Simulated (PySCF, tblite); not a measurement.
# C₅H₁₀Se: diradical character, part 3 of 3

tblite 0.8.0 and PySCF 2.14.0. Atoms count from 0. Earlier steps stand in the parts before.

## (12) Diradical character: CAM-B3LYP/pcseg-1, geometry of multiplicity 1

What the job is given:

```
{"job": {"kind": "bs", "xc": "CAM-B3LYP", "basis": "pcseg-1", "rks": true, "grid": 1, "x2c": false}, "charge": 0, "high_spin_multiplicity": 3}
C      1.371285    -0.592478    -0.147747
C     -0.039094    -0.089720     0.020099
C     -0.271741    -0.160958     1.542724
C     -0.403713     1.307932    -0.490858
C     -0.926807    -1.141766    -0.667916
Se     2.513522     0.634209    -0.844633
H      0.359403     0.566678     2.075548
H     -1.326213     0.073869     1.761865
H     -0.042396    -1.163758     1.929269
H     -0.234740     1.392619    -1.576571
H     -1.465470     1.533013    -0.302556
H      0.191005     2.088274     0.011711
H     -0.770901    -1.137976    -1.757631
H     -1.988496    -0.917982    -0.473614
H     -0.698101    -2.149275    -0.293484
H      3.717360    -0.224794    -0.809127
```

With the program's defaults for keys left out, this is: CAM-B3LYP/pcseg-1 high-spin, broken-symmetry and restricted single points, gas phase.

The program printed:

```text
high-spin state, multiplicity 3
final grid: 57952 points
cycle   1  E = -2597.6131503294  dE = -3.243e-01  |g| = 2.030e-01  |ddm| = 2.777e+00
cycle   2  E = -2597.6376666458  dE = -2.452e-02  |g| = 1.427e-01  |ddm| = 4.213e-01
cycle   3  E = -2597.6490213638  dE = -1.135e-02  |g| = 3.348e-02  |ddm| = 1.580e-01
cycle   4  E = -2597.6503091858  dE = -1.288e-03  |g| = 1.210e-02  |ddm| = 8.937e-02
cycle   5  E = -2597.6504759250  dE = -1.667e-04  |g| = 5.956e-03  |ddm| = 2.612e-02
cycle   6  E = -2597.6505192277  dE = -4.330e-05  |g| = 1.854e-03  |ddm| = 1.556e-02
cycle   7  E = -2597.6505243102  dE = -5.082e-06  |g| = 6.564e-04  |ddm| = 5.322e-03
cycle   8  E = -2597.6505249524  dE = -6.422e-07  |g| = 2.537e-04  |ddm| = 1.967e-03
cycle   9  E = -2597.6505250390  dE = -8.654e-08  |g| = 1.023e-04  |ddm| = 6.861e-04
cycle  10  E = -2597.6505250501  dE = -1.109e-08  |g| = 5.048e-05  |ddm| = 2.402e-04
cycle  11  E = -2597.6505250528  dE = -2.718e-09  |g| = 1.746e-05  |ddm| = 1.220e-04
converged SCF energy = -2597.6505250528

broken-symmetry state, M_S = 0, start: spins of the second site flipped
final grid: 57952 points
cycle   1  E = -2597.6659781776  dE = -3.511e-02  |g| = 5.544e-02  |ddm| = 4.245e-01
cycle   2  E = -2597.6774411829  dE = -1.146e-02  |g| = 3.279e-02  |ddm| = 2.345e-01
cycle   3  E = -2597.6829327341  dE = -5.492e-03  |g| = 2.934e-02  |ddm| = 1.717e-01
cycle   4  E = -2597.6862712665  dE = -3.339e-03  |g| = 1.589e-02  |ddm| = 1.463e-01
cycle   5  E = -2597.6883155792  dE = -2.044e-03  |g| = 1.078e-02  |ddm| = 1.493e-01
cycle   6  E = -2597.6892993412  dE = -9.838e-04  |g| = 5.463e-03  |ddm| = 1.270e-01
cycle   7  E = -2597.6896286065  dE = -3.293e-04  |g| = 3.858e-03  |ddm| = 7.277e-02
cycle   8  E = -2597.6898138364  dE = -1.852e-04  |g| = 2.768e-03  |ddm| = 5.973e-02
cycle   9  E = -2597.6899562155  dE = -1.424e-04  |g| = 1.675e-03  |ddm| = 6.904e-02
cycle  10  E = -2597.6900209676  dE = -6.475e-05  |g| = 1.066e-03  |ddm| = 5.116e-02
cycle  11  E = -2597.6900582035  dE = -3.724e-05  |g| = 6.664e-04  |ddm| = 4.967e-02
cycle  12  E = -2597.6900722460  dE = -1.404e-05  |g| = 3.872e-04  |ddm| = 3.530e-02
cycle  13  E = -2597.6900763988  dE = -4.153e-06  |g| = 2.218e-04  |ddm| = 2.221e-02
cycle  14  E = -2597.6900772722  dE = -8.735e-07  |g| = 8.310e-05  |ddm| = 1.676e-02
cycle  15  E = -2597.6900772715  dE =  7.371e-10  |g| = 4.378e-05  |ddm| = 1.209e-03
converged SCF energy = -2597.6900772715

<S^2> high spin = 2.0078, broken symmetry = 0.0000
E(HS) - E(BS) = 8680.71 cm-1
J_noodleman = -8680.71 cm-1
J_unprojected = -4340.35 cm-1
J_yamaguchi = -4323.56 cm-1

restricted closed-shell singlet
final grid: 57952 points
cycle   1  E = -2597.6882333797  dE = -9.432e-03  |g| = 7.114e-02  |ddm| = 4.815e-01
cycle   2  E = -2597.6881039424  dE =  1.294e-04  |g| = 8.282e-02  |ddm| = 1.845e-01
cycle   3  E = -2597.6900084634  dE = -1.905e-03  |g| = 1.099e-02  |ddm| = 1.070e-01
cycle   4  E = -2597.6900616872  dE = -5.322e-05  |g| = 4.783e-03  |ddm| = 1.927e-02
cycle   5  E = -2597.6900750909  dE = -1.340e-05  |g| = 1.712e-03  |ddm| = 1.194e-02
cycle   6  E = -2597.6900770829  dE = -1.992e-06  |g| = 6.122e-04  |ddm| = 5.181e-03
cycle   7  E = -2597.6900772744  dE = -1.915e-07  |g| = 1.269e-04  |ddm| = 1.714e-03
cycle   8  E = -2597.6900772871  dE = -1.266e-08  |g| = 3.965e-05  |ddm| = 5.546e-04
cycle   9  E = -2597.6900772884  dE = -1.371e-09  |g| = 1.399e-05  |ddm| = 1.898e-04
converged SCF energy = -2597.6900772884
```

Run time: 58 s. Hardware: 1 thread of Arm Neoverse N1, shared host; peak memory 0.85 GiB.

The broken-symmetry state collapsed to a closed shell, so its J has no meaning.

In short:

```csv
quantity,value
closed shell less high spin,-24.8 kcal/mol
```

## (13) Diradical character: CASSCF and SC-NEVPT2/def2-SVP, X2C (2,2), geometry of multiplicity 1

The job, as its differences from that of step 12:

```diff
@@ -1,2 +1,2 @@
-{"job": {"kind": "bs", "xc": "CAM-B3LYP", "basis": "pcseg-1", "rks": true, "grid": 1, "x2c": false}, "charge": 0, "high_spin_multiplicity": 3}
+{"job": {"kind": "cas", "basis": "def2-SVP", "active": "magnetic", "x2c": true, "orbitals": "low", "conv": 0.001}, "charge": 0, "high_spin_multiplicity": 3}
 C      1.371285    -0.592478    -0.147747
```

Level: CASSCF and SC-NEVPT2/def2-SVP spin states, scalar X2C, gas phase.

The program printed:

```text
start orbitals: natural orbitals of the high-spin HF determinant (converged)
active space: 2 electrons in 2 orbitals, 36 closed; orbitals optimised for multiplicities 1
macro   0  E = -2616.4579962318  dE =  0.000e+00  |g| = 3.854e-01
macro   1  E = -2616.4758133837  dE = -1.782e-02  |g| = 1.023e-01
macro   2  E = -2616.4799178752  dE = -4.104e-03  |g| = 8.383e-02
macro   3  E = -2616.4810191202  dE = -1.101e-03  |g| = 4.091e-02
macro   4  E = -2616.4812368811  dE = -2.178e-04  |g| = 1.377e-02
macro   5  E = -2616.4812601629  dE = -2.328e-05  |g| = 6.252e-03
macro   6  E = -2616.4812652654  dE = -5.102e-06  |g| = 2.802e-03
macro   7  E = -2616.4812659276  dE = -6.623e-07  |g| = 1.110e-03
macro   8  E = -2616.4812660550  dE = -1.273e-07  |g| = 4.980e-04
CASSCF converged, mean energy = -2616.4812660550
2S+1 = 3  root 0  E(CAS) = -2616.29922078  E(NEVPT2) = -2617.30166942  occupations 1.000 1.000
2S+1 = 1  root 0  E(CAS) = -2616.48126605  E(NEVPT2) = -2617.39642125  occupations 1.951 0.049
2S+1 = 1  root 1  E(CAS) = -2616.09437292  E(NEVPT2) = -2617.24835833  occupations 1.002 0.998
2S+1 = 1  root 2  E(CAS) = -2615.81663527  E(NEVPT2) = -2617.00680731  occupations 1.951 0.049
D(spin-spin) = -1.0845 cm-1, E/D = 0.090
D(spin-orbit) = -0.0293 cm-1, D(total) = -1.0698 cm-1, E/D = 0.091
```

Run time: 23 s. Hardware: 1 thread of Arm Neoverse N1, shared host; peak memory 0.75 GiB.

J and the spin gap of this run are not to be taken as properties: the orbitals were optimised for multiplicity 1 alone, so the other state lies too high.

## (14) The levels compared

J for H = −2J S1·S2; the gap is low spin less high spin (projected; unprojected where the broken-symmetry state collapsed; or NEVPT2):

```csv
step,level,geometry,J (cm⁻¹),gap (kcal/mol),time
5,"CASSCF and SC-NEVPT2/def2-SVP (2,2)",geometry of multiplicity 3,5181,29.6,22 s
6,"CASSCF and SC-NEVPT2/def2-SVP (4,4)",geometry of multiplicity 3,5200,29.7,17 s
7,CAM-B3LYP/def2-SVP,geometry of multiplicity 3,3696,21.2,71 s
8,CAM-B3LYP/pcseg-1,geometry of multiplicity 3,3584,20.6,68 s
10,"CASSCF and SC-NEVPT2/def2-SVP (2,2)",geometry of multiplicity 1,–,-20.7,22 s
11,CAM-B3LYP/def2-SVP,geometry of multiplicity 1,–,-23.0,63 s
12,CAM-B3LYP/pcseg-1,geometry of multiplicity 1,–,-24.8,58 s
```

CASSCF times leave out a start SCF that an earlier step had already made.

## (15) What came out

This closing draws on all 3 parts.

| quantity | value |
| --- | --- |
| J (CASSCF) (step 5, CASSCF and SC-NEVPT2/def2-SVP (2,2), geometry of multiplicity 3) | 5499 cm⁻¹ |
| J (NEVPT2) (step 5, CASSCF and SC-NEVPT2/def2-SVP (2,2), geometry of multiplicity 3) | 5181 cm⁻¹ |
| low less high spin (NEVPT2) (step 5, CASSCF and SC-NEVPT2/def2-SVP (2,2), geometry of multiplicity 3) | 29.6 kcal/mol |
| diradical index y0 (step 5, CASSCF and SC-NEVPT2/def2-SVP (2,2), geometry of multiplicity 3) | 0.45 |
| J (geometry of multiplicity 3) | 3584 (CAM-B3LYP/pcseg-1) to 5200 cm⁻¹ (CASSCF and SC-NEVPT2/def2-SVP (4,4)) |
| relaxed multiplicity 1 less 3 (PBE0-D3(BJ)/def2-SVP, unprojected, ⟨S²⟩ 0.00 and 2.01) | -8.0 kcal/mol |

Step 9 is set aside for J and the spin gap: the orbitals were optimised for multiplicity 1 alone, so the other state lies too high. The levels (geometry of multiplicity 3) with a meaningful J put the high-spin state lower (ferromagnetic coupling), from 3584 to 5200 cm⁻¹. In step 10 y0 is under 0.15: in the low-spin state the magnetic electrons pair up in one orbital, so J is a formal number and only the gap is given.
